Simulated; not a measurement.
# EuZn2As2: the cost of one run

Program: an electronic-structure code. Level of theory: DFT PBE, scalar-relativistic, plane waves, PAW. These are calculated values, not measurements.

**1. Starting point**

It takes space group P-3m1 (No. 164, trigonal). Conventional cell: a = 4.252 Å, b = 4.252 Å, c = 7.044 Å, α = 90.00°, β = 90.00°, γ = 120.00°. Eu (site symmetry -3m) has 6 As at 3.08 Å as nearest neighbours. Zn (site symmetry 3m) is surrounded by 4 As at 2.56 to 2.61 Å. Around As (site symmetry 3m) lie 4 Zn at 2.56 to 2.61 Å and 3 Eu at 3.08 Å.

Coordinates:

```
Eu Zn As
1.0
     4.25183    0.00000    0.00000
    -2.12592    3.68220    0.00000
     0.00000    0.00000   14.08792
Eu Zn As
2 4 4
Direct
  0.00000 0.00000 0.00000
  0.00000 0.00000 0.50000
  0.66667 0.33333 0.18255
  0.33333 0.66667 0.31744
  0.66667 0.33333 0.68256
  0.33333 0.66667 0.81745
  0.66667 0.33333 0.36798
  0.33333 0.66667 0.13202
  0.66667 0.33333 0.86798
  0.33333 0.66667 0.63202
```

The moments start at Eu 7.45, -7.45 μB.

**2. The electronic structure**

input.yaml

```yaml
crystal:
  lattice:
    - [4.2518326988, 0.0, 0.0]
    - [-2.1259163494, 3.6821951298, 0.0]
    - [0.0, 0.0, 14.0879160781]
  atoms:
    - { symbol: Eu, position: [0.0, 0.0, 0.0], spin: 7.45 }
    - { symbol: Zn, position: [0.6666666667, 0.3333333333, 0.1825549875] }
    - { symbol: Zn, position: [0.3333333333, 0.6666666667, 0.3174449833] }
    - { symbol: As, position: [0.6666666667, 0.3333333333, 0.3679754955] }
    - { symbol: As, position: [0.3333333333, 0.6666666667, 0.1320244609] }
    - { symbol: Eu, position: [0.0, 0.0, 0.5], spin: -7.45 }
    - { symbol: Zn, position: [0.6666666667, 0.3333333333, 0.6825550167] }
    - { symbol: Zn, position: [0.3333333333, 0.6666666667, 0.8174450125] }
    - { symbol: As, position: [0.6666666667, 0.3333333333, 0.8679755391] }
    - { symbol: As, position: [0.3333333333, 0.6666666667, 0.6320245045] }
basis:
  ecutwfc: 420
  ecutrho_ratio: 4
kpoints:
  mp_grid: { grid: [12, 12, 4] }
  band_path:
    path:
      - [[0.0, 0.0, 0.0], [0.5, 0.0, 0.0], [0.33333333, 0.33333333, 0.0], [0.0, 0.0, 0.0], [0.0, 0.0, 1.0], [0.5, 0.0, 1.0], [0.33333333, 0.33333333, 1.0], [0.0, 0.0, 1.0]]
      - [[0.5, 0.0, 1.0], [0.5, 0.0, 0.0]]
      - [[0.33333333, 0.33333333, 1.0], [0.33333333, 0.33333333, 0.0]]
    npoints: 10
hamiltonian:
  xc: pbe
scf:
  occupations: { method: gaussian, width: 0.05 }
  lower_state_search: "off"
  n_extra_bands: 51
output:
  forces: true
  stress: true
  eigenvalues: true
  populations: true
  hubbard: { sites: [{ species: Eu, l: f }] }
  dos: { projected: true, de: 0.02, nscf_kmesh: { grid: [18, 18, 6] } }
  bader: false
magnetization:
  spin_polarized: true
checkpoint:
  read: start.run
  write: ck
  compress: false
  write_wavefunctions: false
  write_every: 100000
```

It reads its starting density from start.run, saved by an earlier run on this cell.

Run with:

```
$ dft run input.yaml --threads 4 --pin off --max-ram 10240MiB --backend cpu --events-out ev --progress --plain --runs-dir out
```

Q: Estimate wall time and peak memory on 4 threads of Intel Xeon 6975P-C (Granite Rapids), shared host.

About 2.2 min, with a peak of 5.5 GiB.
